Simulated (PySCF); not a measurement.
# Ag2 (Ag ... Ag): the cost of one run

Computed with PySCF 2.14.0 and routines of our own; the level stands in each step. Atoms count from 0.

## Step 1: The system as given

2 atoms, charge 0, high-spin multiplicity 3; geometry from: GFN2-xTB fragments, placed rigidly.

The system (radical pair): Ag···Ag. The radical centres are 7.54 Å apart; the spin sites are atom 0 (1 unpaired) and atom 1 (1 unpaired).

## Step 2: Magnetic exchange: CASSCF and SC-NEVPT2/def2-TZVP (2,2)

The job: settings as JSON, then the geometry in Å.

```
{"job": {"kind": "cas", "basis": "def2-TZVP", "active": "magnetic", "zfs": true}, "charge": 0, "high_spin_multiplicity": 3, "spin_sites": [[[0], 1], [[1], 1]]}
Ag     0.000000     0.000000    -3.770000
Ag     0.000000     0.000000     3.770000
```

Method: CASSCF and SC-NEVPT2/def2-TZVP spin states, gas phase.

Run with:

```console
$ OMP_NUM_THREADS=1 python exch_run.py task.json out
```

One launch serves the whole session: the jobs run in the order shown.

**Question.** How long does this first job take on 1 thread of Intel Xeon Platinum 8259CL at 2.50GHz, shared host, and how much memory does it need?

About 2.1 s, with a peak of 0.25 GiB.
